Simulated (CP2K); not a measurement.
# CH2BrN (SMILES [H]/N=C/Br): GFN2-xTB, part 2 of 2

CP2K 2026.2. The steps go on from the part before.

### Step 3. The doublet anion

calc.inp

```
&FORCE_EVAL
    METHOD Quickstep
    &DFT
        CHARGE -1
        MULTIPLICITY 2
        UNRESTRICTED_KOHN_SHAM T
        &QS
            METHOD XTB
            EPS_DEFAULT 1.0E-10
            &XTB
                GFN_TYPE TBLITE
                &TBLITE
                    METHOD GFN2
                &END TBLITE
                CHECK_ATOMIC_CHARGES F
            &END XTB
        &END QS
        &POISSON
            PERIODIC NONE
            POISSON_SOLVER ANALYTIC
        &END POISSON
        # SCF settings
        &SCF
            SCF_GUESS ATOMIC
            EPS_SCF 1.0E-07
            MAX_SCF 150
            ADDED_MOS 2
            &DIAGONALIZATION
                ALGORITHM STANDARD
            &END DIAGONALIZATION
            &MIXING
                METHOD DIRECT_P_MIXING
                ALPHA 0.4
            &END MIXING
            &SMEAR ON
                METHOD FERMI_DIRAC
                ELECTRONIC_TEMPERATURE [K] 300
            &END SMEAR
        &END SCF
        &PRINT
            &MOMENTS
                PERIODIC F
                REFERENCE COM
                MAX_MOMENT 1
            &END MOMENTS
            &MO ON
                ENERGIES T
                OCCUPATION_NUMBERS T
                NDIGITS 6
                &EACH
                    QS_SCF 0
                &END EACH
                ADD_LAST NUMERIC
            &END MO
            &HIRSHFELD OFF
            &END HIRSHFELD
        &END PRINT
    &END DFT
    # structure
    &SUBSYS
        &CELL
            ABC 13.3 11.1 12
            PERIODIC NONE
        &END CELL
        &COORD
            N     -0.868900    -0.440900     0.229800
            C      0.237100     0.068700    -0.028700
            Br     1.728200    -0.210000     1.110000
            H     -1.558600    -0.193300    -0.479500
            H      0.512000     0.701900    -0.872800
        &END COORD
        &TOPOLOGY
            &CENTER_COORDINATES
            &END CENTER_COORDINATES
        &END TOPOLOGY
    &END SUBSYS
    # extra output
    &PRINT
        &FORCES ON
        &END FORCES
    &END PRINT
&END FORCE_EVAL

&GLOBAL
    PROJECT_NAME calc
    RUN_TYPE ENERGY_FORCE
    PRINT_LEVEL MEDIUM
&END GLOBAL
```

Started as:

```bash
$ OMP_NUM_THREADS=1 cp2k.psmp calc.inp > calc.out
```

Standard output:

```text
CP2K| version string:                                       CP2K version 2026.2
 CP2K| Input file name                                                  calc.inp

 GLOBAL| Basis set file name                                           BASIS_SET
 GLOBAL| Potential file name                                           POTENTIAL
 GLOBAL| Coordinate file name                                      __STD_INPUT__
 GLOBAL| Method name                                                        CP2K
 GLOBAL| Project name                                                       calc
 GLOBAL| Run type                                                   ENERGY_FORCE
 GLOBAL| FFT library                                                       FFTW3
 GLOBAL| Diagonalization library                                       ScaLAPACK
 GLOBAL| Global print level                                               MEDIUM
 GLOBAL| Total number of message passing processes                             1
 GLOBAL| Number of threads for this process                                    1
 GLOBAL| CPU model name                          AMD EPYC 7R43 64-Core Processor

 CELL| Volume [angstrom^3]:                                          1771.560000
 CELL| Vector a [angstrom]:      13.300     0.000     0.000   |a| =    13.300000
 CELL| Vector b [angstrom]:       0.000    11.100     0.000   |b| =    11.100000
 CELL| Vector c [angstrom]:       0.000     0.000    12.000   |c| =    12.000000
 CELL| Angle (b,c), alpha [degree]:                                    90.000000
 CELL| Angle (a,c), beta  [degree]:                                    90.000000
 CELL| Angle (a,b), gamma [degree]:                                    90.000000
 CELL| Numerically orthorhombic:                                             YES
 CELL| Periodicity                                                          NONE

 GENERATE|  Preliminary Number of Bonds generated:                             0
 GENERATE|  Achieved consistency in connectivity generation.

                  #####   #####        #     #   #     #       #
                 #     # #     #      #    ##### #     #   # #####  ####
                 #     # #           #       #   ###   #       #   #    #
                 #     #  #####     #        #   #  #  #   #   #   ######
                 #   # #       #   #         #   #   # #   #   #   #
                 #    #  #     #  #          #   #  #  # # #   #    #   #
                  #### #  #####  #           #   ###   ##  #   #     ###

                                   GFN2-xTB
                                 Version 0.0

 xTB| Parameter file                                             xTB1_parameters
 xTB| Basis expansion STO-NG                                                   6
 xTB| Basis expansion STO-NG for Hydrogen                                      4
 xTB| Repulsive pair potential accuracy                               0.1000E-09
 xTB| Repulsive enhancement factor                                      0.000000
 xTB| Halogen interaction potential                                            T
 xTB| Halogen interaction potential cutoff radius                         20.000
 xTB| Nonbonded interactions                                                   F
 xTB| vdW potential type:                                              DFTD3(BJ)
 xTB| D3 Dispersion: Parameter                                         dftd3.dat
 xTB| Huckel constants ks kp kd                        1.850     2.250     2.000
 xTB| Huckel constants ksp k2sh                                  2.080     2.850
 xTB| Mataga-Nishimoto exponent                                            2.000
 xTB| Repulsion potential exponent                                         1.500
 xTB| Coordination number scaling kcn(s) kcn(p) kc     0.006    -0.003    -0.005
 xTB| Electronegativity scaling                                           -0.007
 xTB| Halogen potential scaling kxr kx2                          1.300     0.440
 xTB| SCC mixer:                                                       AUTO
 xTB| tblite accuracy:                                                 1.000E+00
 xTB| tblite SCC mixer damping:                                            0.400
 xTB| tblite SCC mixer iterations:                                           250
 xTB| tblite SCC mixer memory:                                               250
 xTB| tblite SCC mixer solver:                                         GVD
 xTB| tblite SCC mixer omega0:                                         1.000E-02
 xTB| tblite SCC mixer min weight:                                     1.000E+00
 xTB| tblite SCC mixer max weight:                                     1.000E+05
 xTB| tblite SCC mixer weight factor:                                  1.000E-02

 ATOMIC KIND INFORMATION

  1. Atomic kind: N                                     Number of atoms:       1

     Orbital Basis Set                                                 N _STO-4G

       Number of orbital shell sets:                                           2
       Number of orbital shells:                                               2
       Number of primitive Cartesian functions:                                8
       Number of Cartesian basis functions:                                    4
       Number of spherical basis functions:                                    4
       Norm type:                                                              3

     AE Potential information for                                       Nitrogen
       Gaussian exponent of the core charge distribution:               3.555556
       Electronic configuration (s p d ...):                       2   3   0   0

[... 124 lines left out ...]
  Step     Update method      Time    Convergence         Total energy    Change
[... 21 lines left out ...]
  *** SCF run converged in    19 steps ***

  Core Hamiltonian energy:                                    -10.47313859245119
  Repulsive potential energy:                                   0.09138210248147
  Electrostatic energy:                                         0.13627968194551
  Self-consistent dispersion energy:                           -0.00283369964651
  Non-self consistent dispersion energy:                        0.00000002485666
  Correction for halogen bonding:                               0.00000000000000
  Electronic entropic energy:                                  -0.00000081836568
  Fermi energy:                                                 0.02397825995558

  Total energy:                                               -10.25492463659088
  Total energy (extrapolated to T->0):                        -10.25492422740804

 MULLIKEN POPULATION ANALYSIS

 # Atom  Element  Kind  Atomic population (alpha,beta)   Net charge  Spin moment
      1   N          1           2.991831     2.540506    -0.532337     0.451325
      2   C          2           2.260430     1.675941     0.063629     0.584489
      3   Br         3           3.725625     3.692961    -0.418585     0.032664
      4   H          4           0.470788     0.503220     0.025991    -0.032432
      5   H          4           0.551325     0.587373    -0.138698    -0.036048
 # Total charge and spin         9.999999     9.000001    -1.000000

 TB_DIPOLE| Dipole type                                             non-periodic
 TB_DIPOLE| Ref. Point [Bohr]      14.64237337       9.86289744      12.69350130
 TB_DIPOLE| Moment [a.u.]           1.56076635       0.04596989       0.67182993
 TB_DIPOLE| Moment [Debye]          3.96707197       0.11684380       1.70762119
 TB_DIPOLE| Derivative [a.u.]       0.00000000       0.00000000       0.00000000

 MO| ALPHA EIGENVALUES AND OCCUPATION NUMBERS
 MO|
 MO|  Index      Eigenvalue [a.u.]        Eigenvalue [eV]             Occupation
 MO|      1              -0.635279             -17.286812               1.000000
 MO|      2              -0.399415             -10.868631               1.000000
 MO|      3              -0.330278              -8.987327               1.000000
[... 15 lines of this table left out ...]
 MO|     19               0.860256              23.408764               0.000000
 MO| Sum:                                                               9.999999
 MO| E(Fermi):            0.023978 a.u.          0.652482 eV

 MO| BETA EIGENVALUES AND OCCUPATION NUMBERS
 MO|
 MO|  Index      Eigenvalue [a.u.]        Eigenvalue [eV]             Occupation
 MO|      1              -0.634773             -17.273043               1.000000
 MO|      2              -0.377293             -10.266656               1.000000
 MO|      3              -0.317684              -8.644632               1.000000
[... 7 lines of this table left out ...]
 MO|     11               0.045174               1.229239               0.000000
 MO| Sum:                                                               9.000001
 MO| E(Fermi):            0.023978 a.u.          0.652482 eV

 ENERGY| Total FORCE_EVAL ( QS ) energy [hartree]            -10.254924636590877

 FORCES| Atomic forces [hartree/bohr]
 FORCES|   Atom     x               y               z               |f|
 FORCES|      1 -1.35083244E-01 -6.49577965E-02  3.57612751E-02   1.54096940E-01
 FORCES|      2  1.18972897E-01  6.29361357E-02 -4.03781619E-02   1.40520117E-01
 FORCES|      3  1.05438591E-02 -2.43009168E-03  8.78199350E-03   1.39356278E-02
 FORCES|      4 -1.90831246E-03 -8.15835240E-04  3.66951301E-04   2.10758080E-03
 FORCES|      5  7.47480038E-03  5.26758774E-03 -4.53205805E-03   1.02058646E-02
 FORCES| Sum     4.85722573E-17  4.25007252E-17  1.47451495E-17
 FORCES| Total atomic force                                       6.62041936E-17

 MEMORY| Estimated peak process memory [MiB]                                 189

 -------------------------------------------------------------------------------
 ----                             MULTIGRID INFO                            ----
 -------------------------------------------------------------------------------
 total grid count     :           930              cutoff [a.u.]            1.00

 -------------------------------------------------------------------------------
 -                                                                             -
 -                                T I M I N G                                  -
 -                                                                             -
 -------------------------------------------------------------------------------
 SUBROUTINE                       CALLS  ASD         SELF TIME        TOTAL TIME
                                MAXIMUM       AVERAGE  MAXIMUM  AVERAGE  MAXIMUM
 CP2K                                 1  1.0    0.004    0.004    0.068    0.068
 qs_forces                            1  2.0    0.000    0.000    0.059    0.059
 qs_energies                          1  3.0    0.000    0.000    0.058    0.058
 scf_env_do_scf                       1  4.0    0.000    0.000    0.053    0.053
 scf_env_do_scf_inner_loop           19  5.0    0.003    0.003    0.053    0.053
 qs_scf_new_mos                      19  6.0    0.000    0.000    0.043    0.043
 cp_dbcsr_plus_fm_fm_t               42  7.9    0.000    0.000    0.024    0.024
 calculate_dm_sparse                 40  7.0    0.000    0.000    0.023    0.023
 dbcsr_multiply_generic              42  8.9    0.001    0.001    0.018    0.018
 copy_dbcsr_to_fm                    76  7.4    0.001    0.001    0.010    0.010
 make_m2s                            84  9.9    0.001    0.001    0.010    0.010
 dbcsr_complete_redistribute        159  9.2    0.003    0.003    0.009    0.009
 qs_diis_b_step                      18  7.0    0.000    0.000    0.009    0.009
 eigensolver                         39  7.0    0.002    0.002    0.007    0.007
 copy_fm_to_dbcsr                    83  8.9    0.000    0.000    0.005    0.005
 -------------------------------------------------------------------------------

 -------------------------------------------------------------------------------
```

Wall time 1.1 s (1 thread of AMD EPYC 7R43 (Zen 3), shared host); peak memory 0.18 GiB.

### Step 4. Outcome

This closing draws on all 2 parts.

Level: GFN2-xTB.

| quantity | value |
| --- | --- |
| singlet CH2BrN: total energy | -10.11818 Eh |
| singlet CH2BrN: dipole moment (from atomic charges alone) | 1.80 D |
| singlet CH2BrN: HOMO energy | -11.51 eV |
| singlet CH2BrN: LUMO energy | -7.79 eV |
| singlet CH2BrN: HOMO–LUMO gap | 3.72 eV |
| singlet CH2BrN: largest force on an atom | 0.467 eV/Å |
| doublet anion: total energy | -10.25492 Eh |
| doublet anion: HOMO energy (highest over α and β) | 0.39 eV |
| doublet anion: LUMO energy (lowest over α and β) | 0.92 eV |
| doublet anion: largest force on an atom | 7.924 eV/Å |
| vertical electron affinity (to the doublet anion) | 3.721 eV |

In words: The largest force (singlet CH2BrN) is 0.47 eV/Å: the shape isn't a stationary point for this species at this level. A minimal valence basis can't be trusted even for the sign of an electron affinity. xTB total energies overstate such differences by several eV unless an empirical shift is taken off; none is applied here. The dipole (singlet CH2BrN) comes from point charges on the atoms alone, without atomic dipoles, so it is partial. The HOMO (doublet anion) lies at positive energy, 0.39 eV: the electron is unbound at this level or held by a compact basis; values depend on the basis.
